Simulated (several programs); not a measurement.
Many methods on one cell: BeSnP2 (ordering on zincblende)

An ordered 4-atom cell of BeSnP2 on the zincblende lattice (R3m), relaxed with r2SCAN in the unnamed code, was computed with several methods. Space group R3m (No. 160), trigonal; conventional cell a = 3.838 Å, c = 18.903 Å, 20.09 Å³ an atom. Be has 4 P at 2.24–2.25 Å; Sn has 4 P at 2.46–2.51 Å; P has 3 Be at 2.25 Å and 1 Sn at 2.46 Å; P has 1 Be at 2.24 Å and 3 Sn at 2.51 Å. Values at 0 K without nuclear motion; spin polarisation is off, and the phase may be a hypothetical one.

```
CELL_PARAMETERS angstrom
1.91885 1.10785 6.30084
-1.91885 1.10785 6.30084
0.00000 -2.21570 6.30084
ATOMIC_POSITIONS crystal
Be 0.00690 0.00690 0.00690
Sn 0.49238 0.49238 0.49238
P 0.36227 0.36227 0.36227
P 0.88845 0.88845 0.88845
```

Gaps and times are for a single point on this cell; volume and bulk modulus come from each method's own relaxation or energy curve at fixed shape, which is too stiff where a cell has free coordinates or axes. Times are rough, from shared hosts (Arm Neoverse V1; NVIDIA H100 80GB HBM3), and each method has its own mesh and cell size. A double dagger marks a value from a curve with shape and coordinates held. PM6 (MOPAC), PM7 (MOPAC), GFN1-xTB (tblite) treat a cluster of cells at its zone centre, which samples few k points: where these miss a band edge, the gap comes out too large for that reason alone. Gaps from k meshes are read at a limited set of points (mesh, symmetry points, PBE's band edges), so each method's own least gap may be somewhat smaller. xTB and the PM methods were fitted mostly to molecules, and can miss a solid's gap by electronvolts. Minimal bases can be far off for gaps. Times of the plane-wave ladder aren't listed, since it ran on unlike processors and cards. GLLB-SC's gap includes the derivative discontinuity. G0W0 is at finite bands, cutoff and mesh. d marks a direct gap, i an indirect one (no mark: not told apart), a dash a value that wasn't computed or didn't pass its checks.

```csv
method,kind,gap (eV),own volume (Å³/atom),bulk modulus (GPa),atoms computed,processor time
light PBE (260 eV and a coarse mesh),light plane-wave,0.53 i,–,–,4,2.1 s
GFN1-xTB (tblite),tight binding,0.47,19.33‡,84‡,cluster,–
PBE/single zeta (GPAW),small basis,0.39 d,–,–,4,–
PBE,semilocal,0.52 i,20.33,76‡,4,–
PM6 (MOPAC),semi-empirical,4.91,–,–,cluster,–
PM7 (MOPAC),semi-empirical,5.36,19.35‡,122‡,cluster,–
PBE/SZV (CP2K),small basis,0.81 d,–,–,4,–
r2SCAN,semilocal,0.77 i,20.09,83‡,4,–
PBE/DZVP (CP2K),small basis,0.54 i,–,–,4,–
G0W0@r2SCAN (180 eV screening cutoff),many-body,1.29,–,–,4,–
GLLB-SC (GPAW),model potential,1.12,–,–,4,–
G0W0@PBE (260 eV screening cutoff),many-body,1.11,–,–,4,–
```

Against r2SCAN (0.77 eV) and with closed or daggered gaps left aside, the nearest gap at the points sampled is that of PBE/SZV (CP2K) (+0.04 eV) and the farthest that of PM7 (MOPAC) (+4.59 eV). r2SCAN is only a yardstick of convenience: semilocal gaps usually lie below measured ones, which GLLB-SC and hybrids aim to mend.

Volumes against r2SCAN's: PBE +1.2 %.

Runs without a result: GFN2-xTB (tblite) (single point).

Spin-orbit coupling is left out, which matters wherever the heavy atoms make up the band edges.
